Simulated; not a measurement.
## H₅NSn, SMILES [NH2][SnH3]: the energy of protonation at one site, step by step

Program: the Python package of the program (0.2.0).

At the Python prompt:
```pycon
>>> import warnings
>>> import dft
>>> import numpy as np
>>> warnings.simplefilter("ignore", dft.DeckWarning)
>>> geometry_ang = [
...     ("N", (-0.5203, -1.2738, 0.1235)),
...     ("Sn", (0.07, 0.7096, -0.1412)),
...     ("H", (0.0241, -1.8277, -0.4843)),
...     ("H", (-0.3087, -1.4682, 1.1049)),
...     ("H", (-0.1205, 1.1707, -1.8342)),
...     ("H", (-0.8731, 1.7918, 0.8771)),
...     ("H", (1.7898, 0.8296, 0.3085)),
... ]
>>> molecule = dft.Crystal.molecule()
>>> for symbol, xyz in geometry_ang:
...     molecule = molecule.atom(symbol, xyz)
...
>>> model = (
...     molecule.calculation()
...     .basis(gaussian="def2-TZVP")
...     .functional("pbe0")
... )
>>> symbols = [site.symbol for site in molecule.cartesian_sites]
>>> start = np.array([site.position_ang for site in molecule.cartesian_sites], dtype=float)
>>> summary = model.relax(force_tolerance=0.01).run().report
>>> end = np.array(summary["positions_ang"])
>>> away = sum((end[0] - end[j]) / np.linalg.norm(end[0] - end[j]) for j in [1, 2, 3]) + np.array([0.15, 0.1, -0.2])
>>> proton = end[0] + 1.0 * away / np.linalg.norm(away)
>>> acid = dft.Crystal.molecule()
>>> for symbol, place in zip(symbols, end):
...     acid = acid.atom(symbol, place.tolist())
...
>>> acid = acid.atom("H", proton.tolist())
>>> protonated = (
...     acid.calculation()
...     .basis(gaussian="def2-TZVP")
...     .functional("pbe0")
...     .charge(1)
...     .relax(force_tolerance=0.01, max_steps=80)
... )
>>> after = protonated.run().report
>>> xyz = np.array(after["positions_ang"])
>>> reach = np.linalg.norm(xyz[:-1] - xyz[-1], axis=1)
>>> print(f"base {summary['free_energy_ev']:.5f} eV, protonated {after['free_energy_ev']:.5f} eV")
base -7401.35222 eV, protonated -7411.47864 eV
>>> print(f"the proton ends {reach.min():.3f} A from {symbols[reach.argmin()]}{reach.argmin()}")
the proton ends 1.019 A from N0
>>> print(f"electronic proton affinity {23.060548 * (summary['free_energy_ev'] - after['free_energy_ev']):.1f} kcal/mol")
electronic proton affinity 233.5 kcal/mol
```

Notes:
- Total energies depend on the basis set; only differences at equal settings carry meaning.
- The proton is put on one chosen atom, which needn't be the most basic site, so the molecule's proton affinity can be higher; the ends are stationary points, not checked by frequencies, and zero-point and thermal terms count only where printed.
- def2 sets replace the cores of elements past krypton by effective core potentials.
- Wall time of the script: 22 s on 1 thread of INTEL(R) XEON(R) PLATINUM 8581C CPU @ 2.30GHz (Emerald Rapids) (shared host), peak memory 0.28 GiB.
